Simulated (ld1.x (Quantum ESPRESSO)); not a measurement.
# How the radius of the model core shapes a PAW potential for Co, part 2 of 3

One potential is built and tested. Then the radius of the model core is changed, to learn what it costs or gains.

ld1.x (Quantum ESPRESSO) 7.5; first potential LDA (PZ), scalar-relativistic. The steps go on from the part before.

## (3) Testing the new file in other configurations

Input file Co.test.in:

```
 &input
   title='Co', zed=27., rel=1, dft='PZ', iswitch=2,
   config='[Ar] 3d7 4s2 4p0'
 /
 &test
   file_pseudo='Co.UPF', nconf=10,
   configts(1)='3d7 4s2 4p0',
   configts(2)='3d7 4s1 4p0',
   configts(3)='3d7 4s0 4p0',
   configts(4)='3d6 4s0 4p0',
   configts(5)='3d6 4s2 4p1',
   configts(6)='3d8 4s1 4p0',
   configts(7)='3d8 4s0 4p0',
   configts(8)='3d7 4s0 4p2',
   configts(9)='3d7 4s2 4p0', lsdts(9)=1,
   configts(10)='3d7 4s1 4p0', lsdts(10)=1
 /
```

The run is started by

```console
$ ld1.x < Co.test.in > Co.test.out
```

Co.test.out, the pseudopotential blocks, each with the warnings that came before it:

```text
     ---------------------- Testing the pseudopotential ----------------------

     Co
     scalar relativistic calculation

     atomic number is 27.00   valence charge is  9.00
     dft =SLA  PZ   NOGX NOGC   lsd =0 sic =0 latt =0  beta=0.20 tr2=1.0E-14
     mesh =1193 r(mesh) =  99.89935 xmin = -7.00 dx = 0.01250

     n l     nl             e AE (Ry)        e PS (Ry)    De AE-PS (Ry)
     3 2     3D   1( 7.00)       -0.62172       -0.62172        0.00000
     1 0     4S   1( 2.00)       -0.41749       -0.41749        0.00000
     2 1     4P   1( 0.00)       -0.10222       -0.10222        0.00000

     eps = 1.6E-15  iter =  4

     Etot =   -2781.547307 Ry,   -1390.773653 Ha,  -37844.879062 eV
     Etotps =  -156.671837 Ry,     -78.335918 Ha,   -2131.628929 eV

     Ekin =     117.280590 Ry,      58.640295 Ha,    1595.683723 eV
     Encl =    -215.982050 Ry,    -107.991025 Ha,   -2938.585486 eV
     Ehrt =      55.818728 Ry,      27.909364 Ha,     759.452485 eV
     Ecxc =    -113.789106 Ry,     -56.894553 Ha,   -1548.179651 eV
     (Ecc =     -28.268731 Ry,     -14.134365 Ha,    -384.615675 eV)

     ---------------------- End of pseudopotential test ----------------------

     ---------------------- Testing the pseudopotential ----------------------

     Co
     scalar relativistic calculation

     atomic number is 27.00   valence charge is  9.00
     dft =SLA  PZ   NOGX NOGC   lsd =0 sic =0 latt =0  beta=0.20 tr2=1.0E-14
     mesh =1193 r(mesh) =  99.89935 xmin = -7.00 dx = 0.01250

     n l     nl             e AE (Ry)        e PS (Ry)    De AE-PS (Ry)
     3 2     3D   1( 7.00)       -1.27044       -1.26974       -0.00070
     1 0     4S   1( 1.00)       -0.96136       -0.96171        0.00035
     2 1     4P   1( 0.00)       -0.56452       -0.56475        0.00023

     eps = 4.0E-16  iter =  9

     Etot =   -2780.864088 Ry,   -1390.432044 Ha,  -37835.583398 eV
     Etotps =  -155.988407 Ry,     -77.994203 Ha,   -2122.330391 eV
     dEtot_ae =       0.683219 Ry
     dEtot_ps =       0.683430 Ry,   Delta E=      -0.000211 Ry

     Ekin =     116.835158 Ry,      58.417579 Ha,    1589.623306 eV
     Encl =    -209.782628 Ry,    -104.891314 Ha,   -2854.238061 eV
     Ehrt =      50.345796 Ry,      25.172898 Ha,     684.989450 eV
     Ecxc =    -113.386732 Ry,     -56.693366 Ha,   -1542.705086 eV
     (Ecc =     -28.268731 Ry,     -14.134365 Ha,    -384.615675 eV)

     ---------------------- End of pseudopotential test ----------------------

     Warning: n=3, l=2 expected 0 nodes, found 1
     ---------------------- Testing the pseudopotential ----------------------

     Co
     scalar relativistic calculation

     atomic number is 27.00   valence charge is  9.00
     dft =SLA  PZ   NOGX NOGC   lsd =0 sic =0 latt =0  beta=0.20 tr2=1.0E-14
     mesh =1193 r(mesh) =  99.89935 xmin = -7.00 dx = 0.01250

     n l     nl             e AE (Ry)        e PS (Ry)    De AE-PS (Ry)
     3 2     3D   1( 7.00)       -2.01329       -2.01210       -0.00120
     1 0     4S   1( 0.00)       -1.55191       -1.55329        0.00138
     2 1     4P   1( 0.00)       -1.08071       -1.08226        0.00154

     eps = 4.9E-16  iter = 10

     Etot =   -2779.608381 Ry,   -1389.804191 Ha,  -37818.498637 eV
     Etotps =  -154.731833 Ry,     -77.365917 Ha,   -2105.233838 eV
     dEtot_ae =       1.938925 Ry
     dEtot_ps =       1.940003 Ry,   Delta E=      -0.001078 Ry

     Ekin =     115.804095 Ry,      57.902047 Ha,    1575.594976 eV
     Encl =    -202.300929 Ry,    -101.150464 Ha,   -2752.444354 eV
     Ehrt =      44.728020 Ry,      22.364010 Ha,     608.555716 eV
     Ecxc =    -112.963019 Ry,     -56.481510 Ha,   -1536.940175 eV
     (Ecc =     -28.268731 Ry,     -14.134365 Ha,    -384.615675 eV)

     ---------------------- End of pseudopotential test ----------------------

     ---------------------- Testing the pseudopotential ----------------------

     Co
     scalar relativistic calculation

     atomic number is 27.00   valence charge is  9.00
     dft =SLA  PZ   NOGX NOGC   lsd =0 sic =0 latt =0  beta=0.20 tr2=1.0E-14
     mesh =1193 r(mesh) =  99.89935 xmin = -7.00 dx = 0.01250

     n l     nl             e AE (Ry)        e PS (Ry)    De AE-PS (Ry)
     3 2     3D   1( 6.00)       -3.34237       -3.38541        0.04305  !
     1 0     4S   1( 0.00)       -2.38572       -2.39477        0.00906  !
     2 1     4P   1( 0.00)       -1.81850       -1.83373        0.01523  !

     eps = 3.0E-15  iter =  9

     Etot =   -2776.948577 Ry,   -1388.474288 Ha,  -37782.310154 eV
     Etotps =  -152.055015 Ry,     -76.027507 Ha,   -2068.813868 eV
     dEtot_ae =       4.598730 Ry
     dEtot_ps =       4.616822 Ry,   Delta E=      -0.018092 Ry

     Ekin =     109.826947 Ry,      54.913473 Ha,    1494.271733 eV
     Encl =    -185.949650 Ry,     -92.974825 Ha,   -2529.973871 eV
     Ehrt =      35.611931 Ry,      17.805965 Ha,     484.525003 eV
     Ecxc =    -111.544242 Ry,     -55.772121 Ha,   -1517.636733 eV
     (Ecc =     -28.268731 Ry,     -14.134365 Ha,    -384.615675 eV)

     ---------------------- End of pseudopotential test ----------------------

     ---------------------- Testing the pseudopotential ----------------------

     Co
     scalar relativistic calculation

     atomic number is 27.00   valence charge is  9.00
     dft =SLA  PZ   NOGX NOGC   lsd =0 sic =0 latt =0  beta=0.20 tr2=1.0E-14
     mesh =1193 r(mesh) =  99.89935 xmin = -7.00 dx = 0.01250

     n l     nl             e AE (Ry)        e PS (Ry)    De AE-PS (Ry)
     3 2     3D   1( 6.00)       -1.13265       -1.15160        0.01895  !
     1 0     4S   1( 2.00)       -0.58557       -0.58584        0.00028
     2 1     4P   1( 1.00)       -0.20249       -0.20276        0.00027

     eps = 2.9E-15  iter = 14

     Etot =   -2780.829068 Ry,   -1390.414534 Ha,  -37835.106923 eV
     Etotps =  -155.945045 Ry,     -77.972523 Ha,   -2121.740427 eV
     dEtot_ae =       0.718239 Ry
     dEtot_ps =       0.726791 Ry,   Delta E=      -0.008553 Ry

     Ekin =     114.305398 Ry,      57.152699 Ha,    1555.204164 eV
     Encl =    -209.149097 Ry,    -104.574548 Ha,   -2845.618427 eV
     Ehrt =      51.916279 Ry,      25.958139 Ha,     706.356956 eV
     Ecxc =    -113.017625 Ry,     -56.508812 Ha,   -1537.683119 eV
     (Ecc =     -28.268731 Ry,     -14.134365 Ha,    -384.615675 eV)

     ---------------------- End of pseudopotential test ----------------------

     ---------------------- Testing the pseudopotential ----------------------

     Co
     scalar relativistic calculation

     atomic number is 27.00   valence charge is  9.00
     dft =SLA  PZ   NOGX NOGC   lsd =0 sic =0 latt =0  beta=0.20 tr2=1.0E-14
     mesh =1193 r(mesh) =  99.89935 xmin = -7.00 dx = 0.01250

     n l     nl             e AE (Ry)        e PS (Ry)    De AE-PS (Ry)
     3 2     3D   1( 8.00)       -0.33070       -0.32571       -0.00499
     1 0     4S   1( 1.00)       -0.33867       -0.34085        0.00218
     2 1     4P   1( 0.00)       -0.06649       -0.06754        0.00104

     eps = 6.2E-15  iter = 16

     Etot =   -2781.638337 Ry,   -1390.819168 Ha,  -37846.117589 eV
     Etotps =  -156.758290 Ry,     -78.379145 Ha,   -2132.805195 eV
     dEtot_ae =      -0.091030 Ry
     dEtot_ps =      -0.086454 Ry,   Delta E=      -0.004576 Ry

     Ekin =     118.685303 Ry,      59.342652 Ha,    1614.795816 eV
     Encl =    -219.376555 Ry,    -109.688278 Ha,   -2984.770091 eV
     Ehrt =      58.193122 Ry,      29.096561 Ha,     791.757762 eV
     Ecxc =    -114.260161 Ry,     -57.130080 Ha,   -1554.588682 eV
     (Ecc =     -28.268731 Ry,     -14.134365 Ha,    -384.615675 eV)

     ---------------------- End of pseudopotential test ----------------------

     ---------------------- Testing the pseudopotential ----------------------

     Co
     scalar relativistic calculation

     atomic number is 27.00   valence charge is  9.00
     dft =SLA  PZ   NOGX NOGC   lsd =0 sic =0 latt =0  beta=0.20 tr2=1.0E-14
     mesh =1193 r(mesh) =  99.89935 xmin = -7.00 dx = 0.01250

     n l     nl             e AE (Ry)        e PS (Ry)    De AE-PS (Ry)
     3 2     3D   1( 8.00)       -0.92368       -0.91598       -0.00770  !
     1 0     4S   1( 0.00)       -0.83900       -0.84310        0.00410
     2 1     4P   1( 0.00)       -0.47522       -0.47853        0.00331

     eps = 4.2E-16  iter = 10

     Etot =   -2781.054479 Ry,   -1390.527239 Ha,  -37838.173799 eV
     Etotps =  -156.171376 Ry,     -78.085688 Ha,   -2124.819816 eV
     dEtot_ae =       0.492828 Ry
     dEtot_ps =       0.500461 Ry,   Delta E=      -0.007633 Ry

     Ekin =     118.654684 Ry,      59.327342 Ha,    1614.379225 eV
     Encl =    -213.969483 Ry,    -106.984742 Ha,   -2911.203127 eV
     Ehrt =      53.115852 Ry,      26.557926 Ha,     722.677989 eV
     Ecxc =    -113.972430 Ry,     -56.986215 Ha,   -1550.673903 eV
     (Ecc =     -28.268731 Ry,     -14.134365 Ha,    -384.615675 eV)

     ---------------------- End of pseudopotential test ----------------------

     ---------------------- Testing the pseudopotential ----------------------

     Co
     scalar relativistic calculation

     atomic number is 27.00   valence charge is  9.00
     dft =SLA  PZ   NOGX NOGC   lsd =0 sic =0 latt =0  beta=0.20 tr2=1.0E-14
     mesh =1193 r(mesh) =  99.89935 xmin = -7.00 dx = 0.01250

     n l     nl             e AE (Ry)        e PS (Ry)    De AE-PS (Ry)
     3 2     3D   1( 7.00)       -0.86512       -0.86402       -0.00110
     1 0     4S   1( 0.00)       -0.57035       -0.57041        0.00005
     2 1     4P   1( 2.00)       -0.21404       -0.21413        0.00010

     eps = 2.4E-15  iter = 12

     Etot =   -2780.875178 Ry,   -1390.437589 Ha,  -37835.734279 eV
     Etotps =  -155.999606 Ry,     -77.999803 Ha,   -2122.482769 eV
     dEtot_ae =       0.672129 Ry
     dEtot_ps =       0.672230 Ry,   Delta E=      -0.000101 Ry

     Ekin =     116.790717 Ry,      58.395358 Ha,    1589.018652 eV
     Encl =    -213.001625 Ry,    -106.500813 Ha,   -2898.034747 eV
     Ehrt =      53.795290 Ry,      26.897645 Ha,     731.922212 eV
     Ecxc =    -113.583988 Ry,     -56.791994 Ha,   -1545.388885 eV
     (Ecc =     -28.268731 Ry,     -14.134365 Ha,    -384.615675 eV)

     ---------------------- End of pseudopotential test ----------------------

     ---------------------- Testing the pseudopotential ----------------------

     Co
     scalar relativistic calculation

     atomic number is 27.00   valence charge is  9.00
     dft =SLA  PZ   NOGX NOGC   lsd =1 sic =0 latt =0  beta=0.20 tr2=1.0E-14
     mesh =1193 r(mesh) =  99.89935 xmin = -7.00 dx = 0.01250

     n l     nl             e AE (Ry)        e PS (Ry)    De AE-PS (Ry)
     3 2     3D   1( 5.00)       -0.70255       -0.70123       -0.00132
     1 0     4S   1( 1.00)       -0.43478       -0.43505        0.00027
     2 1     4P   1( 0.00)       -0.10884       -0.10895        0.00011
     3 2     3D   2( 2.00)       -0.50839       -0.50799       -0.00040
     1 0     4S   2( 1.00)       -0.39725       -0.39717       -0.00008
     2 1     4P   2( 0.00)       -0.09576       -0.09577        0.00001

     eps = 2.5E-15  iter = 11

     Etot =   -2781.693060 Ry,   -1390.846530 Ha,  -37846.862142 eV
     Etotps =  -156.816923 Ry,     -78.408461 Ha,   -2133.602928 eV
     dEtot_ae =      -0.145754 Ry
     dEtot_ps =      -0.145086 Ry,   Delta E=      -0.000667 Ry

     Ekin =     117.616771 Ry,      58.808386 Ha,    1600.257696 eV
     Encl =    -216.373427 Ry,    -108.186714 Ha,   -2943.910451 eV
     Ehrt =      55.910583 Ry,      27.955291 Ha,     760.702230 eV
     Ecxc =    -113.970850 Ry,     -56.985425 Ha,   -1550.652403 eV
     (Ecc =     -28.268731 Ry,     -14.134365 Ha,    -384.615675 eV)

     ---------------------- End of pseudopotential test ----------------------

     ---------------------- Testing the pseudopotential ----------------------

     Co
     scalar relativistic calculation

     atomic number is 27.00   valence charge is  9.00
     dft =SLA  PZ   NOGX NOGC   lsd =1 sic =0 latt =0  beta=0.20 tr2=1.0E-14
     mesh =1193 r(mesh) =  99.89935 xmin = -7.00 dx = 0.01250

     n l     nl             e AE (Ry)        e PS (Ry)    De AE-PS (Ry)
     3 2     3D   1( 5.00)       -1.35119       -1.34922       -0.00197
     1 0     4S   1( 1.00)       -1.00512       -1.00567        0.00055
     2 1     4P   1( 0.00)       -0.59654       -0.59690        0.00036
     3 2     3D   2( 2.00)       -1.13658       -1.13545       -0.00113
     1 0     4S   2( 0.00)       -0.88212       -0.88236        0.00023
     2 1     4P   2( 0.00)       -0.50375       -0.50394        0.00019

     eps = 4.9E-16  iter = 10

     Etot =   -2781.053616 Ry,   -1390.526808 Ha,  -37838.162057 eV
     Etotps =  -156.177389 Ry,     -78.088694 Ha,   -2124.901621 eV
     dEtot_ae =       0.493691 Ry
     dEtot_ps =       0.494448 Ry,   Delta E=      -0.000757 Ry

     Ekin =     117.196872 Ry,      58.598436 Ha,    1594.544674 eV
     Encl =    -210.258846 Ry,    -105.129423 Ha,   -2860.717341 eV
     Ehrt =      50.499530 Ry,      25.249765 Ha,     687.081104 eV
     Ecxc =    -113.614944 Ry,     -56.807472 Ha,   -1545.810057 eV
     (Ecc =     -28.268731 Ry,     -14.134365 Ha,    -384.615675 eV)

     ---------------------- End of pseudopotential test ----------------------
```

The tests as a table, with energies relative to 3d7 4s2 4p0. Spin-polarised rows fill open shells by Hund's rule and count from the unpolarised reference. A star marks tests that logged a warning. The frozen-core shift comes from a second all-electron run, not shown, with the core orbitals held at their reference shape; it is that run's ΔE less the relaxed one.

| valence configuration | charge | ΔE all-electron (eV) | error AE − PS (meV) | frozen-core shift (meV) |
| --- | --- | --- | --- | --- |
| 3d7 4s1 4p0 | +1 | 9.296 | -2.9 | +2.0 |
| 3d7 4s0 4p0 * | +2 | 26.380 | -15 | +9.0 |
| 3d6 4s0 4p0 | +3 | 62.569 | -246 | +242 |
| 3d6 4s2 4p1 | 0 | 9.772 | -116 | +150 |
| 3d8 4s1 4p0 | 0 | -1.239 | -62 | +66 |
| 3d8 4s0 4p0 | +1 | 6.705 | -104 | +102 |
| 3d7 4s0 4p2 | 0 | 9.145 | -1.4 | +2.1 |
| 3d7 4s2 4p0 (spin-polarised) | 0 | -1.983 | -9.1 | +9.7 |
| 3d7 4s1 4p0 (spin-polarised) | +1 | 6.717 | -10 | +9.0 |

## (4) Scattering by logarithmic derivatives

Taken from the files of the generation run. The phase is arctan(r·u′/u) with u = r·R, unwrapped, with energies in Ry. A pole is an energy at which the radial function vanishes at the test radius. The pseudo phase is shifted by a multiple of π to meet the all-electron one at the reference energy. Levels narrower than the energy grid can be missing from the poles. The last column is the largest difference on the grid between −1 and +1 Ry.

| channel | radius (bohr) | reference (Ry) | poles AE | poles PS | window around the reference with phases within 0.05 rad (Ry) | largest difference near zero (rad) |
| --- | --- | --- | --- | --- | --- | --- |
| s | 3.85 | -0.42 | -0.11, 3.00 | -0.11, 2.98 | below 4.3 | 0.000 |
| p | 3.85 | -0.10 | 0.50, 3.68 | 0.50, 3.18 | below 1.6 | 0.001 |
| d | 3.85 | -0.62 | -0.61, 1.59, 4.91 | -0.61, 1.59 | the whole range | 0.031 |

Phases (rad) along the scan:

```
E (Ry)    d AE    d PS    p AE    p PS
 -3.00   1.423   1.423   1.415   1.414
 -2.52   1.410   1.410   1.399   1.398
 -2.04   1.393   1.393   1.377   1.376
 -1.56   1.369   1.369   1.344   1.343
 -1.08   1.329   1.329   1.283   1.282
 -0.60  -1.662  -1.662   1.123   1.122
 -0.12  -1.969  -1.967  -0.261  -0.261
  0.36  -2.501  -2.486  -1.499  -1.499
  0.84  -4.258  -4.247  -1.695  -1.695
  1.32  -4.631  -4.628  -1.896  -1.903
  1.80  -4.764  -4.763  -2.842  -3.083
  2.28  -4.888  -4.888  -4.344  -4.438
  2.76  -5.209  -5.207  -4.575  -4.633
  3.24  -7.163  -7.139  -4.662  -4.722
  3.72  -7.659  -7.651  -4.716  -4.798
  4.20  -7.774  -7.767  -4.762  -4.914
  4.68  -7.832  -7.824  -4.815  -5.340
```

## (5) Plane-wave convergence, by spherical Bessel functions

A separate test, outside the generator: the pseudo-atom's Hamiltonian at the reference potential is diagonalised in spherical Bessel functions j_l(qr) that vanish at 20 bohr, with q² up to the cutoff.

All-electron valence levels (Ry): 4s -0.4175, 4p -0.1022, 3d -0.6217. The lowest levels of each channel (Ry) by cutoff; the last column sums, over occupied levels, occupation times the distance from the level at 400 Ry. A positive value at high cutoff is not a bound level.

```
cutoff (Ry)     s #1     p #1     d #1    f #1  Σ f·Δε (mRy)
          8  -0.4174  -0.1022   0.0621  0.1135        4787.5
         21  -0.4175  -0.1022   0.0609  0.1135        4778.4
         45  -0.4175  -0.1022   0.0347  0.1135        4595.1
         90  -0.4175  -0.1022  -0.5712  0.1135         354.0
        140  -0.4175  -0.1022  -0.6205  0.1135           8.7
        160  -0.4175  -0.1022  -0.6206  0.1135           8.0
        230  -0.4175  -0.1022  -0.6217  0.1135           0.8
        300  -0.4175  -0.1022  -0.6217  0.1135           0.3
        400  -0.4175  -0.1022  -0.6218  0.1135           0.0
```

The sum stays within 10 mRy from 140 Ry and within 1 mRy from 230 Ry. The sum leaves out empty levels, which can need more. Ghost test: no level below the all-electron spectrum of its channel (s, p, d, f tested).

(Continued in part 3 of 3.)

Cost: 5 timed runs behind this needed 2.1 to 3.5 s of wall time each (median 2.2 s), on one thread (processor not recorded).
